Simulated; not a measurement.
# CH7BGeSe: energies of removing a hydrogen

Wanted for CH7BGeSe: energies of removing a hydrogen.

Program: the Python package of the program. Level of theory: r2SCAN/def2-SVP. These are calculated values, not measurements.

## 1. Starting point

Bond lengths: B1–Ge2 1.971 Å, Ge2–C3 1.921 Å, Ge2–Se4 2.283 Å, B1–H5 1.242 Å, B1–H6 1.185 Å, Ge2–H7 1.566 Å, C3–H8 1.107 Å, C3–H9 1.163 Å, C3–H10 1.116 Å, Se4–H11 1.506 Å. Angles (14 of 16 angles, heavy atoms first): B1–Ge2–C3 108.5°, B1–Ge2–Se4 111.5°, C3–Ge2–Se4 108.8°, B1–Ge2–H7 108.9°, C3–Ge2–H7 109.3°, Se4–Ge2–H7 109.8°, Ge2–B1–H5 119.4°, Ge2–B1–H6 124.5°, Ge2–C3–H8 110.9°, Ge2–C3–H9 110.7°, Ge2–C3–H10 112.3°, Ge2–Se4–H11 93.8°, H5–B1–H6 116.0°, H8–C3–H9 105.9°.

The script holds or builds the structure itself.

## 2. The code

bde_ch7bgese.py reads:

```python
"""X-H bond energies of CH7BGeSe without relaxation."""

from dataclasses import dataclass

import dft as az


@dataclass
class RunConfig:
    basis: str = "def2-SVP"
    functional: str = "r2scan"


settings = RunConfig()


def single_point(molecule, charge=0, unpaired=0):
    calc = (
        molecule.calculation()
        .basis(gaussian=settings.basis)
        .functional(settings.functional)
    )
    if charge:
        calc = calc.charge(charge)
    if unpaired:
        calc = calc.spin("collinear", total=unpaired)
    report = calc.run(threads=1, pin="off").report
    if report["published_state_doubts"]:
        print("  doubts:", report["published_state_doubts"])
    return report["free_energy_ev"]

def without(molecule, index):
    rest = az.Crystal.molecule()
    for i, site in enumerate(molecule.cartesian_sites):
        if i != index:
            rest = rest.atom(site.symbol, site.position_ang)
    return rest

molecule = (
    az.Crystal.molecule()
    .atom("B", (-0.282, 1.9432, -0.1748))
    .atom("Ge", (0.0082, 0.0329, -0.5633))
    .atom("C", (0.7077, -0.8098, 1.0145))
    .atom("Se", (-1.9378, -1.0053, -1.1521))
    .atom("H", (-0.7786, 2.6738, -1.0479))
    .atom("H", (-0.0857, 2.4509, 0.8774))
    .atom("H", (1.0501, -0.097, -1.7249))
    .atom("H", (0.9645, -1.8683, 0.8152))
    .atom("H", (1.6979, -0.3003, 1.3486))
    .atom("H", (0.0181, -0.7133, 1.8862))
    .atom("H", (-1.2971, -2.3638, -1.2583))
)

whole = single_point(molecule, 0)
hydrogen = single_point(az.Crystal.molecule().atom("H", (0, 0, 0)), 0, 1)
print(f"E(molecule) = {whole:.5f} eV, E(H) = {hydrogen:.5f} eV")
for index in [5, 6, 9]:
    radical = single_point(without(molecule, index), 0, 1)
    print(f"H{index}: homolysis {23.060548 * (radical + hydrogen - whole):.1f} kcal/mol")
```

## 3. The input behind the calls

The engine receives this input (first run):

```yaml
crystal:
  periodic: [false, false, false]
  atoms:
    - { symbol: B, position_ang: [-0.282, 1.9432, -0.1748] }
    - { symbol: Ge, position_ang: [0.0082, 0.0329, -0.5633] }
    - { symbol: C, position_ang: [0.7077, -0.8098, 1.0145] }
    - { symbol: Se, position_ang: [-1.9378, -1.0053, -1.1521] }
    - { symbol: H, position_ang: [-0.7786, 2.6738, -1.0479] }
    - { symbol: H, position_ang: [-0.0857, 2.4509, 0.8774] }
    - { symbol: H, position_ang: [1.0501, -0.097, -1.7249] }
    - { symbol: H, position_ang: [0.9645, -1.8683, 0.8152] }
    - { symbol: H, position_ang: [1.6979, -0.3003, 1.3486] }
    - { symbol: H, position_ang: [0.0181, -0.7133, 1.8862] }
    - { symbol: H, position_ang: [-1.2971, -2.3638, -1.2583] }
basis:
  gaussian:
    orbitals: def2-SVP
hamiltonian:
  xc: r2scan
```

## 4. Launch

Started as:

```
$ python bde_ch7bgese.py
```

Output:

```text
E(molecule) = -123676.87987 eV, E(H) = -13.58417 eV
H5: homolysis 103.0 kcal/mol
H6: homolysis 74.9 kcal/mol
H9: homolysis 112.2 kcal/mol
```

Run time: 82 s. Hardware: 1 thread of Arm Neoverse V1, shared host; peak memory 0.32 GiB.

## 5. What changed from run to run

The engine's inputs for some of the other runs:

Run 2, against run 1:

```diff
@@ -4,11 +4 @@
-    - { symbol: B, position_ang: [-0.282, 1.9432, -0.1748] }
-    - { symbol: Ge, position_ang: [0.0082, 0.0329, -0.5633] }
-    - { symbol: C, position_ang: [0.7077, -0.8098, 1.0145] }
-    - { symbol: Se, position_ang: [-1.9378, -1.0053, -1.1521] }
-    - { symbol: H, position_ang: [-0.7786, 2.6738, -1.0479] }
-    - { symbol: H, position_ang: [-0.0857, 2.4509, 0.8774] }
-    - { symbol: H, position_ang: [1.0501, -0.097, -1.7249] }
-    - { symbol: H, position_ang: [0.9645, -1.8683, 0.8152] }
-    - { symbol: H, position_ang: [1.6979, -0.3003, 1.3486] }
-    - { symbol: H, position_ang: [0.0181, -0.7133, 1.8862] }
-    - { symbol: H, position_ang: [-1.2971, -2.3638, -1.2583] }
+    - { symbol: H, position_ang: [0.0, 0.0, 0.0] }
@@ -19,0 +10,3 @@
+magnetization:
+  spin_polarized: true
+  initial_magnetization: 1.0
```

Run 3, against run 1:

```diff
@@ -9 +8,0 @@
-    - { symbol: H, position_ang: [-0.0857, 2.4509, 0.8774] }
@@ -19,0 +19,3 @@
+magnetization:
+  spin_polarized: true
+  initial_magnetization: 1.0
```

Run 5, against run 1:

```diff
@@ -13 +12,0 @@
-    - { symbol: H, position_ang: [0.0181, -0.7133, 1.8862] }
@@ -19,0 +19,3 @@
+magnetization:
+  spin_polarized: true
+  initial_magnetization: 1.0
```

## 6. What the script built

Run 5 starts from these 10 atoms:

```xyz
10

B    -0.282    1.943   -0.175
Ge    0.008    0.033   -0.563
C     0.708   -0.810    1.014
Se   -1.938   -1.005   -1.152
H    -0.779    2.674   -1.048
H    -0.086    2.451    0.877
H     1.050   -0.097   -1.725
H     0.965   -1.868    0.815
H     1.698   -0.300    1.349
H    -1.297   -2.364   -1.258
```

## 7. The runs side by side

The 5 runs, in the order started:

```
run    system  unpaired or total moment   energy (eV)  <S²>  SCF cycles  CPU time (s)
  1  CH7BGeSe                   not set  -123676.8799  0.00          18            10
  2         H                         1      -13.5842  0.75           5          0.28
  3  CH6BGeSe                         1  -123658.8270  0.75          20            26
  4  CH6BGeSe                         1  -123660.0487  0.76          21            24
  5  CH6BGeSe                         1  -123658.4295  0.76          20            20
```

Totals carry meaning only in balanced differences at one level of theory.

## 8. Summary of results

```
                                              quantity                               value
weakest bond to hydrogen among those tried (homolysis)  H6 (counted from 0), 74.9 kcal/mol
                                         runs compared                                   5
```

What this shows: The fragments aren't relaxed and zero-point energy is left out, so these aren't bond dissociation enthalpies. All 5 runs converged, in 5 to 21 cycles. The geometry is a force-field or estimated start, not a minimum of this method, and the basis set is short of its limit. All parts are taken at fixed geometry, without zero-point energy. The spin-orbit lowering of heavy atoms is left out.
